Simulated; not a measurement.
# Cu3AgPt (element-swapped structure): how the settings move a single-point run

Question: which choices in the input matter for Cu3AgPt (element-swapped structure)?

Program: an electronic-structure code. Level of theory: reference: DFT PBE, plane waves, PAW, scalar-relativistic, no spin polarisation. These are calculated values, not measurements.

### Step 1. The system as given

Symmetry: Pm-3m, No. 221, cubic system. Conventional cell: a = 4.188 Å, b = 4.188 Å, c = 4.188 Å, α = 90.00°, β = 90.00°, γ = 90.00°. Ag (site symmetry m-3m) is surrounded by 12 Cu at 2.96 Å. Around Pt (site symmetry m-3m) lie 6 Cu at 2.09 Å. Around Cu (site symmetry 4/mmm) lie 2 Pt at 2.09 Å.

As a file:

```xyz
5
Lattice="4.1882 0.0000 0.0000 0.0000 4.1882 0.0000 0.0000 0.0000 4.1882" Properties=species:S:1:pos:R:3 pbc="T T T"
Ag    0.0000    0.0000    0.0000
Pt    2.0941    2.0941    2.0941
Cu    0.0000    2.0941    2.0941
Cu    2.0941    0.0000    2.0941
Cu    2.0941    2.0941    0.0000
```

### Step 2. The reference run

input.yaml

```yaml
crystal:
  lattice:
    - [4.188157, 0.0, 0.0]
    - [0.0, 4.188157, 0.0]
    - [0.0, 0.0, 4.188157]
  atoms:
    - { symbol: Ag, position: [0.0, 0.0, 0.0] }
    - { symbol: Pt, position: [0.5, 0.5, 0.5] }
    - { symbol: Cu, position: [0.0, 0.5, 0.5] }
    - { symbol: Cu, position: [0.5, 0.0, 0.5] }
    - { symbol: Cu, position: [0.5, 0.5, 0.0] }
  symmetry: { tolerance: 0.0003 }
kpoints:
  mp_grid: { grid: [4, 4, 4], shift: [0, 0, 0] }
magnetization:
  spin_polarized: false
scf:
  occupations: { method: fermi_dirac }
hamiltonian:
  pseudopotentials: { kind: paw }
  xc: pbe
basis:
  ecutwfc: 420
output:
  forces: true
  stress: true
  eigenvalues: true
```

On the command line:

```
dft run input.yaml --threads 1 --pin off --max-ram 2560MiB --backend cpu --events-out ev --progress --plain --runs-dir out
```

What it wrote, cut to the lines that bear on the results:

```text
Warning: RAYON_NUM_THREADS=1 ignored (pool sized by the plan → 1); use --threads N
[...]
Pseudopotentials: kind: paw
Pseudopotential: Ag, paw, valence charge 19, recommended cutoff 420 eV (normal), Ag.paw
Pseudopotential: Pt, paw, valence charge 18, recommended cutoff 420 eV (normal), Pt.paw
Pseudopotential: Cu, paw, valence charge 19, recommended cutoff 420 eV (normal), Cu.paw
Functional definition: PBE
[...]
Crystal: 5 atoms, lattice volume = 73.463 Å³
Basis set: ecut = 420 eV, 1365 PW (Γ), exchange–correlation on 60×60×60 points (8 copies of the dense FFT grid, shifted against one another)
Bands: 57, of which v1, the nominal top of the filled ones, is band 47 counted from 1 (46 counted from 0)
Symmetry: 48 space group operations
Space group: Pm-3m (ITA 221), of the structure as read, at distance tolerance 1.3e-3 Å
k-points: 10 of 64
[...]
SCF iter   1: F=—  HF=-39981.265224 eV  |F-HF|=—  |Δ(HF+E_count)|=         —  Δρ=8.12e-3  dr2=2.50e-2  ethr=1.77e-3  ⟨swp⟩=6.1  Hψ=2055  notcnv=0  defer=2
[...]
SCF iter   8: F=-39981.260028 eV  HF=-39981.260028 eV  |F-HF|=1.81e-8  |Δ(HF+E_count)|=   2.69e-8  Δρ=4.13e-6  dr2=1.89e-8  ethr=1.06e-10  ⟨swp⟩=8.1  Hψ=2313  notcnv=0
[...]
SCF converged after 8 iterations
Free energy (F): -39981.260028 eV
[...]
E sigma→0 (E₀):  -39981.219869 eV
Entropy (-TS):   -0.080317 eV (-16.063 meV/atom)
Fermi energy:    16.575110 eV
[...]
--- Forces (eV/Å), atoms counted from 1 ---
  atom   1  Ag    -0.00000000    -0.00000000    -0.00000000
  atom   2  Pt     0.00000000    -0.00000000     0.00000000
  atom   3  Cu     0.00000000     0.00000000     0.00000000
  atom   4  Cu    -0.00000000    -0.00000000     0.00000000
  atom   5  Cu    -0.00000000    -0.00000000    -0.00000000
[...]
--- Stress (GPa, compression-positive) ---
       55.864937      -0.000000      -0.000000
        0.000000      55.864937       0.000000
        0.000000       0.000000      55.864937
  P = ⅓ Tr σ = 55.8649 GPa (558.649 kbar)
--- Band table (eV; the first three rows and the last of 10) ---
[...]
```

Wall time 2 s (1 thread of AMD EPYC 7R13 (Zen 3), shared host); peak memory 0.41 GiB.

### Step 3. Changing settings: occupations.method tetrahedron, pseudopotentials.source jth

input.yaml, as its differences from that of step 2:

```diff
@@ -17,5 +17,5 @@
 scf:
-  occupations: { method: fermi_dirac }
+  occupations: { method: tetrahedron }
 hamiltonian:
-  pseudopotentials: { kind: paw }
+  pseudopotentials: { kind: paw, source: jth }
   xc: pbe
@@ -27 +27,5 @@
   eigenvalues: true
+  write_density: true
+  write_potential: true
+  elf: true
+  volumetric_format: npy
```

On the command line:

```
dft run input.yaml --threads 1 --pin off --max-ram 2560MiB --backend cpu --events-out ev --progress --plain --runs-dir out
```

What it wrote, cut to the lines that bear on the results:

```text
Warning: output.forces, output.stress, relax.cell or npt_langevin: where a Kohn–Sham band that disperses or a degenerate level is filled in part under the method tetrahedron, the forces or the stress that this run publishes need not agree with its energy (scf.occupations.method in the [...]
Warning: basis.ecutwfc = 420 eV is below the records' recommended 1380 eV, and the density's cutoff is lower with it unless basis.ecutrho_ratio is high enough to keep the records' density cutoff: compare with a run at a higher cutoff
Warning: <dir> the checks of this Ag dataset prove no rule for summing its radial tables, as where they were carried onto another mesh than they were made on, and Gregory's rule is taken, under which a leading mesh point left out moves its sums only by what lay on the interval it spanned. [...]
Warning: <dir> the checks of this Pt dataset prove no rule for summing its radial tables, as where they were carried onto another mesh than they were made on, and Gregory's rule is taken, under which a leading mesh point left out moves its sums only by what lay on the interval it spanned. [...]
Warning: <dir> the checks of this Cu dataset prove no rule for summing its radial tables, as where they were carried onto another mesh than they were made on, and Gregory's rule is taken, under which a leading mesh point left out moves its sums only by what lay on the interval it spanned. [...]
Warning: RAYON_NUM_THREADS=1 ignored (pool sized by the plan → 1); use --threads N
[...]
[... 1 set-up line as earlier in the session ...]
[...]
Crystal: 5 atoms, lattice volume = 73.463 Å³
Basis set: ecut = 420 eV, 1365 PW (Γ), exchange–correlation on 60×60×60 points (8 copies of the dense FFT grid, shifted against one another)
Bands: 48, of which v1, the nominal top of the filled ones, is band 39 counted from 1 (38 counted from 0)
[... 2 set-up lines as earlier in the session ...]
k-points: 10 of 64
[...]
SCF iter   1: F=—  HF=-34868.110628 eV  |F-HF|=—  |Δ(HF+E_count)|=         —  Δρ=9.33e-2  dr2=5.53e0  ethr=3.10e-3  ⟨swp⟩=9.8  Hψ=2540  notcnv=0
[...]
SCF iter  12: F=-34866.654269 eV  HF=-34866.654269 eV  |F-HF|=1.85e-8  |Δ(HF+E_count)|=   3.73e-5  Δρ=9.02e-6  dr2=3.80e-8  ethr=1.28e-10  ⟨swp⟩=11.9  Hψ=3958  notcnv=0
[...]
SCF converged after 12 iterations
Stability not checked: this state was not tested for a lower state beside it, because cold or Methfessel-Paxton smearing, or corrected tetrahedra, fill the levels in a way that the test cannot read (fill_not_monotonic; see scf.lower_state_search)
Free energy (F): -34866.654269 eV
[...]
E sigma→0 (E₀):  -34866.654269 eV
Entropy (-TS):   -0.004609 eV (-0.922 meV/atom)
Fermi energy:    16.095193 eV
[...]
--- Forces (eV/Å), atoms counted from 1 ---
  atom   1  Ag    -0.00000000    -0.00000000     0.00000000
  atom   2  Pt     0.00000000    -0.00000000    -0.00000000
  atom   3  Cu     0.00000000     0.00000000     0.00000000
  atom   4  Cu    -0.00000000    -0.00000000    -0.00000000
  atom   5  Cu    -0.00000000    -0.00000000     0.00000000
[...]
--- Stress (GPa, compression-positive) ---
       58.213542      -0.000000       0.000000
       -0.000000      58.213542       0.000000
        0.000000       0.000000      58.213542
  P = ⅓ Tr σ = 58.2135 GPa (582.135 kbar)
--- Band table (eV; the first three rows and the last of 10) ---
[...]
```

Run time: 2.2 s. Hardware: 1 thread of AMD EPYC 7R13 (Zen 3), shared host; peak memory 0.35 GiB.

After a change of potentials the difference of the totals has no physical meaning; the pressure goes from 55.9 to 58.2 GPa. The smearing changed too. The cutoff is far under what these potentials recommend, so basis error swamps these values and they can't be used.

### Step 4. Again, with n_extra_bands 4, xc_grid 3

input.yaml, as its differences from that of step 2:

```diff
@@ -18,2 +18,3 @@
   occupations: { method: fermi_dirac }
+  n_extra_bands: 4
 hamiltonian:
@@ -23,2 +24,3 @@
   ecutwfc: 420
+  xc_grid: 3
 output:
@@ -27 +29,5 @@
   eigenvalues: true
+  write_density: true
+  write_potential: true
+  elf: true
+  volumetric_format: npy
```

On the command line:

```
dft run input.yaml --threads 1 --pin off --max-ram 2560MiB --backend cpu --events-out ev --progress --plain --runs-dir out
```

What it wrote, cut to the lines that bear on the results:

```text
Warning: RAYON_NUM_THREADS=1 ignored (pool sized by the plan → 1); use --threads N
scf.n_extra_bands = 4 over 47 filled bands (N_el = 94.0): the run solves 51 bands
[...]
[... 5 set-up lines as earlier in the session ...]
[...]
Crystal: 5 atoms, lattice volume = 73.463 Å³
Basis set: ecut = 420 eV, 1365 PW (Γ), exchange–correlation on 90×90×90 points (27 copies of the dense FFT grid, shifted against one another)
Bands: 51, of which v1, the nominal top of the filled ones, is band 47 counted from 1 (46 counted from 0)
[... 2 set-up lines as earlier in the session ...]
[...]
SCF iter   8: F=-39981.260032 eV  HF=-39981.260032 eV  |F-HF|=2.42e-8  |Δ(HF+E_count)|=   4.52e-8  Δρ=4.93e-6  dr2=2.61e-8  ethr=1.06e-10  ⟨swp⟩=7.0  Hψ=3250  notcnv=0
[...]
SCF converged after 8 iterations
Free energy (F): -39981.260032 eV
[...]
E sigma→0 (E₀):  -39981.219874 eV
Entropy (-TS):   -0.080317 eV (-16.063 meV/atom)
Fermi energy:    16.575118 eV
[...]
--- Forces (eV/Å), atoms counted from 1 ---
  atom   1  Ag     0.00000000     0.00000000    -0.00000000
  atom   2  Pt     0.00000000    -0.00000000     0.00000000
  atom   3  Cu     0.00000000     0.00000000     0.00000000
  atom   4  Cu     0.00000000    -0.00000000     0.00000000
  atom   5  Cu     0.00000000    -0.00000000     0.00000000
[...]
--- Stress (GPa, compression-positive) ---
       55.864976      -0.000000      -0.000000
        0.000000      55.864976       0.000000
        0.000000       0.000000      55.864976
  P = ⅓ Tr σ = 55.8650 GPa (558.650 kbar)
--- Band table (eV; the first three rows and the last of 10) ---
[...]
```

Run time: 2.7 s. Hardware: 1 thread of AMD EPYC 7R13 (Zen 3), shared host; peak memory 0.44 GiB.

Changing the band count and numerical grids leaves the energy as it was (0.0 meV/atom).

### Step 5. Again, with pseudopotentials.kind nc, pseudopotentials.accuracy standard

input.yaml, as its differences from that of step 2:

```diff
@@ -19,3 +19,3 @@
 hamiltonian:
-  pseudopotentials: { kind: paw }
+  pseudopotentials: { kind: nc, accuracy: standard }
   xc: pbe
```

On the command line:

```
dft run input.yaml --threads 1 --pin off --max-ram 2560MiB --backend cpu --events-out ev --progress --plain --runs-dir out
```

What it wrote, cut to the lines that bear on the results:

```text
Warning: basis.ecutwfc = 420 eV is below the records' recommended 1251.723767 eV, and the density's cutoff is lower with it unless basis.ecutrho_ratio is high enough to keep the records' density cutoff: compare with a run at a higher cutoff
Warning: RAYON_NUM_THREADS=1 ignored (pool sized by the plan → 1); use --threads N
[...]
Pseudopotentials: kind: nc
Pseudopotential: Ag, nc, valence charge 19, recommended cutoff 1115.666836 eV (normal), Ag.nc.paw (PseudoDojo's, or run here from an input of PseudoDojo's; its table is named by hamiltonian.pseudopotentials.accuracy)
Pseudopotential: Pt, nc, valence charge 18, recommended cutoff 1142.878222 eV (normal), Pt.nc.paw (PseudoDojo's, or run here from an input of PseudoDojo's; its table is named by hamiltonian.pseudopotentials.accuracy)
Pseudopotential: Cu, nc, valence charge 19, recommended cutoff 1251.723767 eV (normal), Cu.nc.paw (PseudoDojo's, or run here from an input of PseudoDojo's; its table is named by hamiltonian.pseudopotentials.accuracy)
[... 1 set-up line as earlier in the session ...]
[...]
k-points: 10 of 64
[...]
SCF iter   1: F=—  HF=-22864.455863 eV  |F-HF|=—  |Δ(HF+E_count)|=         —  Δρ=1.17e0  dr2=6.05e2  ethr=3.10e-3  ⟨swp⟩=7.6  Hψ=2724  notcnv=0  defer=3
[...]
SCF iter  10: F=-22686.546991 eV  HF=-22686.546991 eV  |F-HF|=1.54e-8  |Δ(HF+E_count)|=   1.69e-7  Δρ=1.46e-5  dr2=9.32e-8  ethr=1.06e-10  ⟨swp⟩=13.0  Hψ=3089  notcnv=0
[...]
SCF converged after 10 iterations
Free energy (F): -22686.546991 eV
[...]
E sigma→0 (E₀):  -22686.507355 eV
Entropy (-TS):   -0.079272 eV (-15.854 meV/atom)
Fermi energy:    17.625071 eV
[...]
--- Forces (eV/Å), atoms counted from 1 ---
  atom   1  Ag     0.00000000    -0.00000000     0.00000000
  atom   2  Pt     0.00000000    -0.00000000     0.00000000
  atom   3  Cu     0.00000000    -0.00000000     0.00000000
  atom   4  Cu     0.00000000    -0.00000000     0.00000000
  atom   5  Cu     0.00000000    -0.00000000     0.00000000
[...]
--- Stress (GPa, compression-positive) ---
       50.784933       0.000000       0.000000
        0.000000      50.784933       0.000000
        0.000000       0.000000      50.784933
  P = ⅓ Tr σ = 50.7849 GPa (507.849 kbar)
--- Band table (eV; the first three rows and the last of 10) ---
[...]
```

It took 1.9 s on 1 thread of AMD EPYC 7R13 (Zen 3), shared host; peak memory 0.32 GiB.

Total energies don't compare across a change of potentials; the pressure goes from 55.9 to 50.8 GPa. The cutoff is far under what these potentials recommend, so basis error swamps these values and they can't be used.

### Step 6. All runs together

```
                                                            run     ending   energy change  pressure (GPa)  gap (eV)  force (eV/Å)  cycles   time
                                                      reference  converged               0            55.9      0.00          0.00       8    2 s
 1: occupations.method tetrahedron, pseudopotentials.source jth  converged  not comparable            58.2      0.00          0.00      12  2.2 s
                                  2: n_extra_bands 4, xc_grid 3  converged    0.0 meV/atom            55.9      0.00          0.00       8  2.7 s
3: pseudopotentials.kind nc, pseudopotentials.accuracy standard  converged  not comparable            50.8      0.00          0.00      10  1.9 s
```

Times don't compare one to one where runs were asked for different outputs or read a saved state (see the inputs); cycles may leave out searches for a lower state.

Residual by cycle in the longest SCF loop of each run; runs are numbered as in the table. The quantity is the density residual dr2, in eV.

```
cycle  reference    run 1    run 2    run 3
    1      0.025     5.53   0.0252      605
    2    0.00369     2.29  0.00309     39.8
    3     9.9e-4    0.422  0.00126     6.34
    4     7.7e-5   0.0446   8.4e-5    0.284
    5     7.0e-6  0.00708   9.2e-6   0.0292
    6     1.6e-6  0.00782   1.8e-6  0.00468
    7     1.9e-7  0.00303   2.9e-7   1.8e-4
    8     1.9e-8   3.0e-4   2.6e-8   1.1e-5
    9          -   4.6e-5        -   1.0e-6
   10          -   6.9e-6        -   9.3e-8
   11          -   9.9e-7        -        -
   12          -   3.8e-8        -        -
```

«n_extra_bands 4, xc_grid 3» leaves the energy as it was. Runs 1 and 3 ran under the cutoff that the potentials recommend, as the log warns, so basis error is mixed into their values, and swamps them where the cutoff is far short. The cell is not at rest: the sound run finds 56 GPa, so these are no properties of the crystal at its own volume. 

The reference is no final answer either: it is run without spin, though an odd electron count or open d shells could carry moments; its mesh is coarse for a cell with so small a gap or none; the structure is made up and not relaxed.
